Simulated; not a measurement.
Task: energies of removing a hydrogen of CH₈GeSSi, SMILES [SiH3]S[CH2][GeH3], with the DFT code, driven from Python. Give the script and its output. Settings (for the species named): CAM-B3LYP, cc-pVDZ basis, multiplicity 1.

```json
{"atom": "Si", "x (Å)": "-0.5707", "y (Å)": "2.2854", "z (Å)": "0.4206"}
{"atom": "S", "x (Å)": "-1.2908", "y (Å)": "0.3463", "z (Å)": "-0.1020"}
{"atom": "C", "x (Å)": "0.3475", "y (Å)": "-0.3732", "z (Å)": "-0.0430"}
{"atom": "Ge", "x (Å)": "0.3435", "y (Å)": "-2.2593", "z (Å)": "-0.4491"}
{"atom": "H", "x (Å)": "-1.7712", "y (Å)": "3.2335", "z (Å)": "0.4280"}
{"atom": "H", "x (Å)": "0.0272", "y (Å)": "2.3225", "z (Å)": "1.7281"}
{"atom": "H", "x (Å)": "0.3689", "y (Å)": "2.8023", "z (Å)": "-0.5961"}
{"atom": "H", "x (Å)": "1.0818", "y (Å)": "0.1325", "z (Å)": "-0.7790"}
{"atom": "H", "x (Å)": "0.8091", "y (Å)": "-0.2408", "z (Å)": "1.0320"}
{"atom": "H", "x (Å)": "-0.3153", "y (Å)": "-2.4491", "z (Å)": "-1.8451"}
{"atom": "H", "x (Å)": "1.6772", "y (Å)": "-2.8927", "z (Å)": "-0.3648"}
{"atom": "H", "x (Å)": "-0.6302", "y (Å)": "-2.9626", "z (Å)": "0.6043"}
```

`ch8gessi.py`:
```python
import dft as az

BASIS = "cc-pVDZ"
FUNCTIONAL = "cam_b3lyp"


def energy(molecule, charge=0, unpaired=0):
    calc = molecule.calculation().basis(gaussian=BASIS).functional(FUNCTIONAL)
    if charge:
        calc = calc.charge(charge)
    if unpaired:
        calc = calc.spin("collinear", total=unpaired)
    report = calc.run(threads=1).report
    if report["published_state_doubts"]:
        print("  doubts:", report["published_state_doubts"])
    return report["free_energy_ev"]

def without(molecule, index):
    rest = az.Crystal.molecule()
    for i, site in enumerate(molecule.cartesian_sites):
        if i != index:
            rest = rest.atom(site.symbol, site.position_ang)
    return rest

geometry_ang = [
    ("Si", (-0.5707, 2.2854, 0.4206)),
    ("S", (-1.2908, 0.3463, -0.102)),
    ("C", (0.3475, -0.3732, -0.043)),
    ("Ge", (0.3435, -2.2593, -0.4491)),
    ("H", (-1.7712, 3.2335, 0.428)),
    ("H", (0.0272, 2.3225, 1.7281)),
    ("H", (0.3689, 2.8023, -0.5961)),
    ("H", (1.0818, 0.1325, -0.779)),
    ("H", (0.8091, -0.2408, 1.032)),
    ("H", (-0.3153, -2.4491, -1.8451)),
    ("H", (1.6772, -2.8927, -0.3648)),
    ("H", (-0.6302, -2.9626, 0.6043)),
]
geometry = az.Crystal.molecule()
for symbol, xyz in geometry_ang:
    geometry = geometry.atom(symbol, xyz)

whole = energy(geometry, 0)
hydrogen = energy(az.Crystal.molecule().atom("H", (0, 0, 0)), 0, 1)
print(f"E(molecule) = {whole:.5f} eV, E(H) = {hydrogen:.5f} eV")
for index in [6, 8, 11]:
    radical = energy(without(geometry, index), 0, 1)
    print(f"H{index}: homolysis {96.485332 * (radical + hydrogen - whole):.1f} kJ/mol")
    anion = energy(without(geometry, index), -1)
    print(f"H{index}: loss of a proton {96.485332 * (anion - whole):.1f} kJ/mol")
```

```console
$ python ch8gessi.py
E(molecule) = -76400.26746 eV, E(H) = -13.54839 eV
H6: homolysis 382.8 kJ/mol
H6: loss of a proton 1610.9 kJ/mol
H8: homolysis 420.9 kJ/mol
H8: loss of a proton 1650.1 kJ/mol
H11: homolysis 369.4 kJ/mol
H11: loss of a proton 1612.6 kJ/mol
```

Caveats:
- These settings explore the input space; basis and method may be short of convergence.
- The geometry is a force-field or estimated start, not a minimum of this method, and the basis set is short of its limit. All parts are taken at fixed geometry, without zero-point energy.
- Anions want diffuse functions, which this basis lacks.
- The whole script took 68 s on 1 thread of Arm Neoverse V1 (shared host), peak memory 0.55 GiB.

(Lines on the test bed's own set-up are left out of the output.)
